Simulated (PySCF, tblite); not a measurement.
# C2H7BO3: geometry, infrared bands, NMR shifts and spin-spin couplings

What infrared bands, NMR shifts and spin-spin couplings should C2H7BO3 (`COCB(O)O`) show?

Computed with tblite 0.8.0 and PySCF 2.14.0, with density-fitted response routines of our own, on a single molecule in the gas phase. Atoms count from 0, in the outputs and in this text.

## (1) The molecule as given

13 atoms, charge 0, multiplicity 1; geometry from: force field or distance geometry start.

Bonds of the start (Å): C0–O1 1.37, O1–C2 1.37, C2–B3 1.63, B3–O4 1.48, B3–O5 1.47, C0–H6 1.10, C0–H7 1.13, C0–H8 1.12, C2–H9 1.09, C2–H10 1.13, O4–H11 1.01, O5–H12 0.98.

## (2) Relaxing the molecule with GFN2-xTB

Job settings and geometry (Å):

```
{"job": {"kind": "relax", "xc": "GFN2-xTB", "basis": "xTB"}, "charge": 0, "multiplicity": 1}
C      1.875300     0.284300    -0.307600
O      1.000500    -0.295900     0.568900
C     -0.085200    -0.937800     0.045100
B     -1.006500     0.099300    -0.805100
O     -2.424900    -0.313200    -0.915600
O     -0.840700     1.491600    -0.360500
H      2.330600    -0.392600    -1.052200
H      2.734900     0.722600     0.286300
H      1.443500     1.163300    -0.843800
H      0.104800    -1.850800    -0.517700
H     -0.765200    -1.236800     0.891300
H     -2.714900    -0.516600     0.026000
H     -1.656400     1.783000     0.105700
```

Run with:

```bash
$ OMP_NUM_THREADS=1 python probes_run.py task.json out
```

This one command runs all jobs of the session in turn.

Standard output:

```text
step      E/eV     max force
  0    -578.96789    4.224
  1    -579.49026    2.856
  2    -579.71899    1.617
  3    -579.79690    0.993
  4    -579.94430    0.859
  5    -580.00004    0.976
  6    -580.21799    1.560
  7    -580.35504    1.154
  8    -580.47206    0.612
  9    -580.48438    1.479
 10    -580.55851    0.640
 11    -580.61840    0.679
 12    -580.72671    1.216
 13    -580.78183    0.601
 14    -580.82556    0.501
 15    -580.84522    0.832
 16    -580.86059    0.366
 17    -580.87045    0.309
 18    -580.88559    0.259
 19    -580.89118    0.220
 20    -580.89702    0.158
 21    -580.90070    0.211
 22    -580.90495    0.206
 23    -580.90817    0.133
 24    -580.91126    0.136
 25    -580.91440    0.153
 26    -580.91729    0.171
 27    -580.91904    0.095
 28    -580.91980    0.078
 29    -580.92027    0.058
 30    -580.92080    0.080
 31    -580.92138    0.081
 32    -580.92190    0.057
 33    -580.92229    0.048
 34    -580.92265    0.047
 35    -580.92306    0.054
 36    -580.92346    0.056
 37    -580.92380    0.045
 38    -580.92407    0.052
 39    -580.92434    0.054
 40    -580.92465    0.039
 41    -580.92497    0.047
 42    -580.92523    0.039
 43    -580.92546    0.044
 44    -580.92567    0.041
 45    -580.92591    0.044
 46    -580.92618    0.052
 47    -580.92645    0.046
 48    -580.92671    0.042
 49    -580.92695    0.035
 50    -580.92714    0.040
 51    -580.92731    0.048
 52    -580.92747    0.043
 53    -580.92764    0.029
 54    -580.92778    0.028
 55    -580.92787    0.022
 56    -580.92793    0.021
 57    -580.92799    0.026
 58    -580.92807    0.024
 59    -580.92814    0.022
 60    -580.92821    0.022
 61    -580.92827    0.023
 62    -580.92834    0.031
 63    -580.92842    0.034
 64    -580.92852    0.029
 65    -580.92860    0.031
 66    -580.92867    0.029
 67    -580.92874    0.026
 68    -580.92882    0.025
 69    -580.92890    0.021
 70    -580.92896    0.020
 71    -580.92901    0.016
 72    -580.92905    0.015
 73    -580.92909    0.016
 74    -580.92913    0.017
 75    -580.92919    0.021
 76    -580.92924    0.020
 77    -580.92930    0.027
 78    -580.92934    0.019
 79    -580.92937    0.013
 80    -580.92940    0.011
 81    -580.92941    0.008
```

Along the way: (not every step is listed)

```
step  energy from step 0 (eV)  largest force (eV/Å)
   0                   0.0000                4.2243
   1                  -0.5224                2.8557
   2                  -0.7511                1.6172
   3                  -0.8290                0.9927
   4                  -0.9764                0.8591
   5                  -1.0322                0.9765
   6                  -1.2501                1.5604
   7                  -1.3872                1.1539
   8                  -1.5042                0.6124
  14                  -1.8577                0.5010
  20                  -1.9291                0.1577
  26                  -1.9494                0.1708
  32                  -1.9540                0.0573
  38                  -1.9562                0.0518
  44                  -1.9578                0.0411
  50                  -1.9592                0.0401
  56                  -1.9600                0.0208
  62                  -1.9605                0.0314
  68                  -1.9609                0.0247
  74                  -1.9612                0.0175
  76                  -1.9614                0.0197
  77                  -1.9614                0.0266
  78                  -1.9615                0.0189
  79                  -1.9615                0.0131
  80                  -1.9615                0.0114
  81                  -1.9615                0.0083
```

Close pairs (by a distance rule), those that changed most:

```
  bond  before (Å)  after (Å)  change (Å)
 B3–O5       1.471      1.343      -0.128
 B3–O4       1.481      1.363      -0.118
 O1–C2       1.366      1.419      +0.053
O4–H11       1.006      0.955      -0.051
 C0–H7       1.133      1.088      -0.045
 C0–O1       1.368      1.404      +0.036
C2–H10       1.126      1.095      -0.030
O5–H12       0.984      0.959      -0.024
```

The next job starts from the end point, and lists it.

## (3) Harmonic vibrations with GFN2-xTB

Job settings and geometry (Å):

```
{"job": {"kind": "ir", "xc": "GFN2-xTB", "basis": "xTB"}, "charge": 0, "multiplicity": 1}
C      1.923926     0.256501    -0.286781
O      1.143837    -0.421858     0.663182
C     -0.108503    -0.863720     0.163451
B     -1.205406     0.249896    -0.243640
O     -2.491954    -0.113327    -0.508911
O     -0.893628     1.552078    -0.351159
H      2.137460    -0.387503    -1.151296
H      2.856617     0.514334     0.211566
H      1.427423     1.166141    -0.635750
H      0.067063    -1.530351    -0.701525
H     -0.509331    -1.495192     0.963885
H     -2.713050    -1.038627    -0.424592
H     -1.638840     2.112114    -0.577405
```

Standard output:

```text
mode    cm-1     km/mol
  1      27.0      1.75
  2     128.3      5.17
  3     173.6      1.14
  4     232.8      3.69
  5     324.7      3.36
  6     385.6     13.52
  7     399.6     12.73
  8     523.5     20.13
  9     548.8     86.05
 10     640.3    270.05
 11     725.5      5.41
 12     848.7     55.53
 13     950.6     84.30
 14     960.7     81.74
 15     969.0    112.34
 16    1114.2    120.03
 17    1138.4     30.14
 18    1143.4      8.00
 19    1212.4    366.51
 20    1263.0     18.82
 21    1304.3    189.77
 22    1329.7    142.75
 23    1404.8      4.00
 24    1450.3      2.27
 25    1468.3      3.05
 26    1489.5      4.88
 27    2796.4     79.79
 28    2880.1     72.68
 29    2940.0     32.87
 30    2956.6     40.06
 31    3022.3     25.29
 32    3588.2     12.18
 33    3659.5     15.26
```

The strongest bands and the atoms that carry them (share of the mass-weighted mode):

```
cm⁻¹  km/mol                                atoms
 549    86.0                             H11 89 %
 640   270.1                    H12 77 %, O5 11 %
 951    84.3                   H11 60 %, H12 11 %
 969   112.3  H11 18 %, C2 18 %, C0 17 %, O1 13 %
1114   120.0            O1 34 %, C0 24 %, C2 16 %
1212   366.5                     B3 58 %, O4 18 %
1304   189.8            B3 47 %, C2 15 %, O5 13 %
1330   142.8  H10 27 %, B3 26 %, H9 25 %, C2 11 %
```

## (4) Nuclear shieldings: PBE0/pcSseg-1

Settings changed since step 3:

```diff
@@ -1,2 +1,2 @@
-{"job": {"kind": "ir", "xc": "GFN2-xTB", "basis": "xTB"}, "charge": 0, "multiplicity": 1}
+{"job": {"kind": "nmr", "xc": "PBE0", "basis": "pcSseg-1"}, "charge": 0, "multiplicity": 1}
 C      1.923926     0.256501    -0.286781
```

With the program's defaults for keys left out, this is: GIAO PBE0/pcSseg-1 NMR shielding, non-relativistic, gas phase.

Standard output:

```text
coarse grid: 10856 points
cycle   1  E = -330.4058127290  dE =  7.643e-01  |g| = 9.586e-01  |ddm| = 2.967e+00
cycle   2  E = -330.2491069353  dE =  1.567e-01  |g| = 1.353e+00  |ddm| = 1.527e+00
cycle   3  E = -330.5684522662  dE = -3.193e-01  |g| = 8.930e-02  |ddm| = 9.457e-01
cycle   4  E = -330.5697242046  dE = -1.272e-03  |g| = 4.248e-02  |ddm| = 7.604e-02
cycle   5  E = -330.5700469335  dE = -3.227e-04  |g| = 1.068e-02  |ddm| = 3.013e-02
cycle   6  E = -330.5700644270  dE = -1.749e-05  |g| = 3.448e-03  |ddm| = 9.198e-03
cycle   7  E = -330.5700668544  dE = -2.427e-06  |g| = 5.815e-04  |ddm| = 3.067e-03
final grid: 104856 points
cycle   8  E = -330.6332851921  dE = -3.069e-05  |g| = 1.192e-02  |ddm| = 1.850e-02
cycle   9  E = -330.6332593538  dE =  2.584e-05  |g| = 1.711e-02  |ddm| = 1.519e-02
cycle  10  E = -330.6333111324  dE = -5.178e-05  |g| = 1.074e-03  |ddm| = 9.294e-03
cycle  11  E = -330.6333113893  dE = -2.570e-07  |g| = 1.514e-04  |ddm| = 1.072e-03
cycle  12  E = -330.6333113926  dE = -3.230e-09  |g| = 8.703e-05  |ddm| = 1.462e-04
cycle  13  E = -330.6333113938  dE = -1.221e-09  |g| = 1.756e-05  |ddm| = 5.718e-05
cycle  14  E = -330.6333113938  dE = -5.662e-11  |g| = 3.416e-06  |ddm| = 1.396e-05
converged SCF energy = -330.6333113938

GIAO shielding tensors (ppm)
atom      isotropic    diamagn.    paramagn.     s11        s22        s33       span
  0 C      126.249     245.932    -119.683     93.924    101.727    183.096     89.172
  1 O      341.095     394.738     -53.643    317.656    330.460    375.169     57.513
  2 C      123.957     249.686    -125.729     92.348     96.834    182.689     90.341
  3 B       72.078     194.304    -122.226     54.844     66.826     94.565     39.720
  4 O      216.351     386.487    -170.136    107.039    267.707    274.307    167.267
  5 O      216.271     387.364    -171.093    117.119    252.745    278.949    161.830
  6 H       28.826      29.823      -0.998     25.285     26.725     34.467      9.183
  7 H       28.005      28.871      -0.867     24.164     25.497     34.352     10.188
  8 H       27.374      30.221      -2.847     22.208     28.269     31.644      9.436
  9 H       28.665      31.362      -2.697     24.264     28.770     32.961      8.697
 10 H       28.082      31.179      -3.098     23.401     27.764     33.079      9.678
 11 H       28.051      31.700      -3.649     22.082     25.023     37.048     14.967
 12 H       27.372      29.679      -2.306     21.734     22.986     37.397     15.663
```

It took 27 s on 1 thread of Intel Xeon at 2.70GHz, shared host; peak memory 0.65 GiB.

The references, computed at this level on geometries of the same kind, shield at (ppm): 1H TMS 31.72, 13C TMS 186.9, 17O H2O 336.1, 11B BF3·OEt2 100.1. Their shielding less the atom's gives the shift. The references are single molecules in the gas phase, so shifts against H2O, NH3, PH3, H3PO4 or CFCl3 are not on the usual liquid scales and can be off by tens of ppm. Atoms listed in one row are averaged.

```
     atoms                               environment  σ (ppm)  δ (ppm)  δ scaled to CDCl3
        C2                 sp3 CH2 bonded to B and O    124.0     63.0               59.5
        C0                 methyl carbon bonded to O    126.2     60.7               57.3
  H11, H12         hydrogen on an oxygen bonded to B    27.71     4.01                  –
H6, H7, H8   hydrogen on a methyl carbon bonded to O    28.07     3.65               3.55
   H9, H10  hydrogen on an sp3 CH2 bonded to B and O    28.37     3.34               3.26
    O4, O5                     oxygen bonded to B, H    216.3    119.8                  –
        O1                              ether oxygen    341.1     -5.0                  –
        B3                    boron bonded to C, 2 O     72.1     28.0                  –
```

The scaled column applies a straight-line fit of computed shieldings to shifts measured in CDCl3 (root-mean-square error 0.16 ppm for H, 1.9 ppm for C).

Charges from the same density, by scheme (e):

```
 atoms  Mulliken    IAO  Hirshfeld  ESP fit
    C0     -0.04  -0.20      -0.05    -0.11
    O1     -0.51  -0.39      -0.16    -0.31
    C2     -0.17  -0.23      -0.08    -0.17
    B3      0.52   0.50       0.25     0.68
O4, O5     -0.41  -0.55      -0.25    -0.69
```

Mayer bond orders: C0–O1 0.94, O1–C2 0.91, C2–B3 0.94, B3–O4 1.21, B3–O5 1.24.

## (5) Indirect couplings: B3LYP/pcJ-1

Settings changed since step 4:

```diff
@@ -1,2 +1,2 @@
-{"job": {"kind": "nmr", "xc": "PBE0", "basis": "pcSseg-1"}, "charge": 0, "multiplicity": 1}
+{"job": {"kind": "j", "xc": "B3LYP", "basis": "pcJ-1"}, "charge": 0, "multiplicity": 1}
 C      1.923926     0.256501    -0.286781
```

With the program's defaults for keys left out, this is: B3LYP/pcJ-1 indirect spin-spin coupling, non-relativistic, gas phase.

Standard output:

```text
coarse grid: 10856 points
cycle   1  E = -330.7871201498  dE =  7.328e-01  |g| = 1.081e+00  |ddm| = 2.721e+00
cycle   2  E = -330.5083698123  dE =  2.788e-01  |g| = 1.670e+00  |ddm| = 1.867e+00
cycle   3  E = -330.9866026931  dE = -4.782e-01  |g| = 1.123e-01  |ddm| = 1.233e+00
cycle   4  E = -330.9883306753  dE = -1.728e-03  |g| = 6.442e-02  |ddm| = 9.789e-02
cycle   5  E = -330.9890504995  dE = -7.198e-04  |g| = 1.479e-02  |ddm| = 4.223e-02
cycle   6  E = -330.9890830710  dE = -3.257e-05  |g| = 4.823e-03  |ddm| = 1.273e-02
cycle   7  E = -330.9890877201  dE = -4.649e-06  |g| = 8.254e-04  |ddm| = 4.140e-03
final grid: 104856 points
cycle   8  E = -331.0609184825  dE = -1.852e-04  |g| = 7.188e-03  |ddm| = 1.674e-02
cycle   9  E = -331.0609118971  dE =  6.585e-06  |g| = 9.113e-03  |ddm| = 8.701e-03
cycle  10  E = -331.0609275750  dE = -1.568e-05  |g| = 1.225e-03  |ddm| = 5.176e-03
cycle  11  E = -331.0609277426  dE = -1.676e-07  |g| = 6.948e-04  |ddm| = 1.434e-03
cycle  12  E = -331.0609278378  dE = -9.516e-08  |g| = 2.509e-05  |ddm| = 5.534e-04
cycle  13  E = -331.0609278379  dE = -9.686e-11  |g| = 1.251e-05  |ddm| = 3.038e-05
converged SCF energy = -331.0609278379

Indirect spin-spin couplings (Hz)
  i      j    bonds     total        FC       PSO       DSO        SD
  0 C    1 O    1     23.429    23.899    -0.364    -0.106         -
  0 C    2 C    2     -1.941    -1.630    -0.274    -0.036         -
  0 C    3 B    3      0.223     0.250    -0.038     0.026    -0.016
  0 C    5 O    4     -2.197    -2.183     0.007    -0.021         -
  0 C    6 H    1    138.142   137.014     0.329     0.800         -
  0 C    7 H    1    146.982   145.968     0.266     0.747         -
  0 C    8 H    1    148.511   147.563     0.109     0.838         -
  0 C    9 H    3      3.212     3.191     0.029    -0.008         -
  0 C   10 H    3     11.526    11.592     0.554    -0.620         -
  0 C   12 H    5      0.266     0.292     0.381    -0.407         -
  1 O    2 C    1     24.574    25.727    -1.031    -0.121         -
  1 O    3 B    2     -0.597    -0.797     0.296    -0.023    -0.073
  1 O    6 H    2     -3.123    -2.455    -0.824     0.156         -
  1 O    7 H    2    -14.128   -13.424    -0.787     0.083         -
  1 O    8 H    2     -2.989    -2.479    -0.646     0.136         -
  1 O    9 H    2     -3.808    -2.898    -1.014     0.104         -
  1 O   10 H    2    -12.321   -11.391    -0.951     0.021         -
  1 O   12 H    4     -0.341    -0.334    -0.283     0.276         -
  2 C    3 B    1     77.438    77.753    -1.214     0.372     0.528
  2 C    4 O    2     -0.020    -0.526     0.508    -0.002         -
  2 C    5 O    2    -10.602   -10.871     0.277    -0.008         -
  2 C    6 H    3      3.821     3.785     0.044    -0.009         -
  2 C    7 H    3     13.791    13.851     0.545    -0.605         -
  2 C    8 H    3      1.512     1.554    -0.035    -0.006         -
  2 C    9 H    1    127.049   125.661     0.394     0.994         -
  2 C   10 H    1    135.359   134.070     0.329     0.960         -
  2 C   11 H    3      1.491     1.447    -0.131     0.175         -
  2 C   12 H    3      5.815     5.907     0.496    -0.588         -
  3 B    4 O    1     -9.048   -14.080     5.314    -0.143    -0.139
  3 B    5 O    1     -8.441   -13.393     5.345    -0.145    -0.248
  3 B    6 H    4      0.556     0.582     0.004    -0.019    -0.012
  3 B    7 H    4     -0.355    -0.292     0.294    -0.345    -0.012
  3 B    8 H    4      0.271     0.383    -0.457     0.367    -0.022
  3 B    9 H    2     -1.981    -2.157    -0.142     0.202     0.116
  3 B   10 H    2     -4.284    -4.391    -0.149     0.164     0.093
  3 B   11 H    2      0.536     1.837    -0.259    -0.962    -0.080
  3 B   12 H    2     -5.086    -3.745    -0.314    -0.915    -0.111
  4 O    9 H    3     -0.090    -0.092    -0.048     0.049         -
  4 O   10 H    3      0.109     0.104    -0.021     0.026         -
  4 O   11 H    1    -91.692   -78.943   -12.425    -0.324         -
  4 O   12 H    3     -1.824    -2.405     0.639    -0.058         -
  5 O    7 H    5     -0.193    -0.222    -0.056     0.086         -
  5 O    8 H    5     -0.506    -0.610     0.430    -0.326         -
  5 O    9 H    3     -0.991    -1.014    -0.115     0.138         -
  5 O   10 H    3     -2.411    -2.442    -0.149     0.181         -
  5 O   11 H    3     -1.807    -2.135    -0.134     0.461         -
  5 O   12 H    1    -84.200   -71.904   -11.942    -0.354         -
  6 H    7 H    2    -11.640   -11.627     2.557    -2.570         -
  6 H    8 H    2     -8.326    -8.382     2.302    -2.247         -
  6 H    9 H    4      0.469     0.396    -1.549     1.622         -
  6 H   10 H    4     -0.305    -0.164     1.573    -1.714         -
  7 H    8 H    2    -11.658   -11.675     2.497    -2.480         -
  7 H    9 H    4     -0.488    -0.341     1.672    -1.819         -
  7 H   10 H    4      0.900     1.006     1.916    -2.022         -
  8 H    9 H    4      1.155     1.265     0.509    -0.618         -
  8 H   10 H    4     -0.825    -0.673     1.827    -1.980         -
  8 H   12 H    6      0.171     0.198     1.392    -1.419         -
  9 H   10 H    2    -17.667   -17.758     1.857    -1.765         -
  9 H   11 H    4     -0.358    -0.316    -0.713     0.671         -
  9 H   12 H    4     -0.190    -0.040     1.931    -2.082         -
 10 H   11 H    4     -0.369    -0.363    -1.290     1.284         -
 10 H   12 H    4      0.596     0.757     1.937    -2.097         -
 11 H   12 H    4     -0.560    -0.215     2.834    -3.179         -
```

Wall time 52 s (1 thread of Intel Xeon at 2.70GHz, shared host); peak memory 0.89 GiB.

A choice of the couplings up to four bonds, sorted by the number of bonds, with means over like pairs; isotopes 11B, 13C, 1H, 17O:

```
  pair  bonds  J (Hz)  Fermi contact (Hz)
 C0–H6      1   144.5               143.5
 C2–H9      1   131.2               129.9
O4–H11      1   -87.9               -75.4
 C2–B3      1    77.4                77.8
 O1–C2      1    24.6                25.7
 C0–O1      1    23.4                23.9
 B3–O4      1    -8.7               -13.7
H9–H10      2   -17.7               -17.8
 H6–H7      2   -10.5               -10.6
 O1–H9      2    -8.1                -7.1
 O1–H6      2    -6.7                -6.1
 C2–O4      2    -5.3                -5.7
 B3–H9      2    -3.1                -3.3
B3–H11      2    -2.3                -1.0
 C0–C2      2    -1.9                -1.6
 C0–H9      3     7.4                 7.4
 C2–H6      3     6.4                 6.4
C2–H11      3     3.7                 3.7
O4–H12      3    -1.8                -2.3
 C0–O5      4    -1.1                -1.1
```

The spin-dipole term was solved for some atoms only; pairs without it lack that part.

The response was solved for the nuclei of B, C, H alone, so couplings that need other nuclei can be missing.

Quadrupole couplings from the field gradients of the same density:

```
atom  isotope  eQq/h (MHz)     η
  O1      17O         12.5  0.97
  O4      17O       -8.555  0.20
  O5      17O       -8.430  0.10
  B3      11B        3.160  0.43
```

Joined with the shifts from before (PBE0/pcSseg-1, scaled to CDCl3 for protons on carbon, raw for the others), the couplings predict the line list below for 600 MHz. H–H couplings in it are scaled by factors fitted to measured ones, so they differ from the table. Couplings to quadrupolar nuclei are left out.

1H NMR δ 4.01 (br s, 2H), 3.55 (s, 3H), 3.26 (s, 2H).

## (6) Results

```
                                                               quantity                    value
                              strongest single infrared mode (GFN2-xTB)    1212 cm⁻¹, 367 km/mol
                                           zero-point energy (GFN2-xTB)            62.9 kcal/mol
                                 13C shifts against TMS (PBE0/pcSseg-1)           63.0, 60.7 ppm
 1H shifts against TMS (PBE0/pcSseg-1, means over atoms taken as alike)     4.01, 3.65, 3.34 ppm
17O shifts against H2O (PBE0/pcSseg-1, means over atoms taken as alike)          119.8, -5.0 ppm
                            11B shifts against BF3·OEt2 (PBE0/pcSseg-1)                 28.0 ppm
                            largest coupling of the table (B3LYP/pcJ-1)  1J(C,H) C0–H6, 144.5 Hz
```

**Reading.** Over 81 steps the energy fell by 1.962 eV; of the close pairs, B3–O5 changed most, 1.471 to 1.343 Å. No mode is imaginary among the 33: a minimum at this level. The strongest single mode, at 1212 cm⁻¹, moves mainly B3. GFN2-xTB is a fitted tight-binding method: band positions and strengths are rough. Its intensities can rank the bands wrongly. At PBE0/pcSseg-1: The widest tensor belongs to O4, O5: span 165 ppm, with a paramagnetic part of -171 ppm. In the run at B3LYP/pcJ-1, the largest coupling of the table is C0–H6 (mean over like pairs), 144.5 Hz, of which the Fermi-contact term gives 143.5 Hz. Couplings across rotatable bonds belong to this one conformer; where others are populated, the observed values are averages.
